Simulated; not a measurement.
**CAM-B3LYP/STO-3G run of BHCl2 (SMILES [H]B(Cl)Cl)**

What is the electronic atomisation energy of BHCl2 at CAM-B3LYP/STO-3G? 

The calculation is run with an electronic-structure code.

54 further runs of the same task are left out: 4 that didn't finish, 50 set aside as unsound or not needed.

## (1) The molecule

BHCl2: 4 atoms, total charge 0, spin state singlet. As SMILES, `[H]B(Cl)Cl`. The coordinates come from a GFN2-xTB relaxation.

Bond lengths: B1–Cl2 1.701 Å, B1–Cl3 1.702 Å, B1–H4 1.173 Å. Angles: Cl2–B1–Cl3 120.2°, Cl2–B1–H4 119.9°, Cl3–B1–H4 119.9°.

## (2) The energy at CAM-B3LYP/STO-3G

The input, input.yaml:

```yaml
crystal:
  periodic: [false, false, false]
  atoms:
    - {symbol: B, position_ang: [-0.067270, -0.112350, 0.001160]}
    - {symbol: Cl, position_ang: [1.633390, -0.145760, 0.012580]}
    - {symbol: Cl, position_ang: [-0.893540, 1.375320, -0.017490]}
    - {symbol: H, position_ang: [-0.672580, -1.117210, 0.003750]}
basis:
  gaussian:
    orbitals: STO-3G
accuracy: high
hamiltonian:
  xc: {name: CAM-B3LYP}
```

On the command line:

```
dft run input.yaml --threads 1 --pin off --max-ram 2610MiB --events-out events.jsonl --progress --plain --runs-dir runs
```

The program printed:

```text
Warning: RAYON_NUM_THREADS=1 ignored (pool sized by the plan → 1); use --threads N
Functional definition: CAM-B3LYP
  name "CAM-B3LYP"
  parameter alpha = 0.19
  parameter beta = 0.46
  parameter omega = 0.33/bohr
  parameter ac = 0.81
  exchange = (1 - alpha - beta)*b88_x + beta*b88_x_sr(omega) + alpha*exact_x + beta*exact_x_lr(omega)
  correlation = (1 - ac)*vwn5_c + ac*lyp_c
426 factors; integrals over basis functions are off by at most 1.3e-8 eV
167 factors; integrals over basis functions are off by at most 1.1e-9 eV
mean field evaluation 1: about -25455.0467 eV, gradient 2.2e1 eV
mean field evaluation 2: about -25456.0692 eV, gradient 1.8e1 eV
mean field evaluation 4: about -25457.1975 eV, gradient 5.2e-2 eV
mean field evaluation 8: about -25457.1814 eV, gradient 1.8e-4 eV
mean field evaluation 16: about -25457.1814 eV, gradient 6.3e-9 eV
mean field -25457.18144165 eV, -935.5341624832 hartree, gradient 6.3e-9 eV, S^2 0.000000; 0 other end points of the search recorded, 0 dependent functions left out
reference -25457.18145430 eV, -935.5341629483 hartree; 20, 20 occupied and 4, 4 virtual orbitals, 426 factors
Total energy: -25457.18145430 eV, -935.5341629483 hartree
```

Run time: 2.1 s. Hardware: 1 thread of Arm Neoverse N1, shared host; peak memory 0.097 GiB.

## (3) The B atom, same level

The input, job.yaml:

```yaml
basis:
  gaussian:
    orbitals: STO-3G
crystal:
  periodic: [false, false, false]
  atoms:
    - {symbol: B, position_ang: [0.000000, 0.000000, 0.000000]}
magnetization:
  spin_polarized: true
  initial_magnetization: 1
hamiltonian:
  xc: {name: CAM-B3LYP}
accuracy: high
```

Run the same way, it converges to -24.25659 Eh (log not shown).

## (4) The Cl atom, same level

The input, input.yaml:

```yaml
crystal:
  periodic: [false, false, false]
  atoms:
    - {symbol: Cl, position_ang: [0.000000, 0.000000, 0.000000]}
basis:
  gaussian:
    orbitals: STO-3G
magnetization:
  spin_polarized: true
  initial_magnetization: 1
hamiltonian:
  xc: {name: CAM-B3LYP}
accuracy: high
```

On the command line:

```
dft run input.yaml --threads 1 --pin off --max-ram 2610MiB --events-out events.jsonl --progress --plain --runs-dir runs
```

The program printed, shortened:

```text
Warning: RAYON_NUM_THREADS=1 ignored (pool sized by the plan → 1); use --threads N
[... 8 set-up lines as earlier in the session ...]
42 factors; integrals over basis functions are off by at most 4.6e-9 eV
23 factors; integrals over basis functions are off by at most 1.8e-9 eV
mean field evaluation 1: about -12384.2243 eV, gradient 2.5e-1 eV
mean field evaluation 2: about -12384.2244 eV, gradient 8.2e-3 eV
mean field evaluation 4: about -12384.2248 eV, gradient 1.3e-7 eV
mean field evaluation 8: about -12384.2248 eV, gradient 1.0e-12 eV
mean field -12384.22484326 eV, -455.1118686607 hartree, gradient 1.0e-12 eV, S^2 0.750000; 0 other end points of the search recorded, 0 dependent functions left out
reference -12384.22485110 eV, -455.1118689488 hartree; 9, 8 occupied and 0, 1 virtual orbitals, 42 factors
Total energy: -12384.22485110 eV, -455.1118689488 hartree
```

It took 0.62 s on 1 thread of Arm Neoverse N1, shared host.

## (5) The H atom, same level

The input, run.yaml:

```yaml
crystal:
  periodic: [false, false, false]
  atoms:
    - {symbol: H, position_ang: [0.000000, 0.000000, 0.000000]}
basis:
  gaussian:
    orbitals: STO-3G
hamiltonian:
  xc: {name: CAM-B3LYP}
magnetization:
  spin_polarized: true
  initial_magnetization: 1
accuracy: high
```

Run the same way, it converges to -0.46260 Eh (log not shown).

## (6) What came out

At CAM-B3LYP/STO-3G:

| quantity | value |
| --- | --- |
| molecule: total energy | -935.53416 Eh |
| B atom: total energy | -24.25659 Eh |
| B atom: ⟨S²⟩ | 0.750 |
| Cl atom: total energy | -455.11187 Eh |
| Cl atom: ⟨S²⟩ | 0.750 |
| H atom: total energy | -0.46260 Eh |
| H atom: ⟨S²⟩ | 0.750 |
| electronic atomisation energy | 16.088 eV |

What this shows: Taking the molecule apart into free atoms costs 16.09 eV (371 kcal/mol), before zero-point energy and without spin-orbit coupling. In a minimal basis such a difference can be off by several eV, whatever the method.
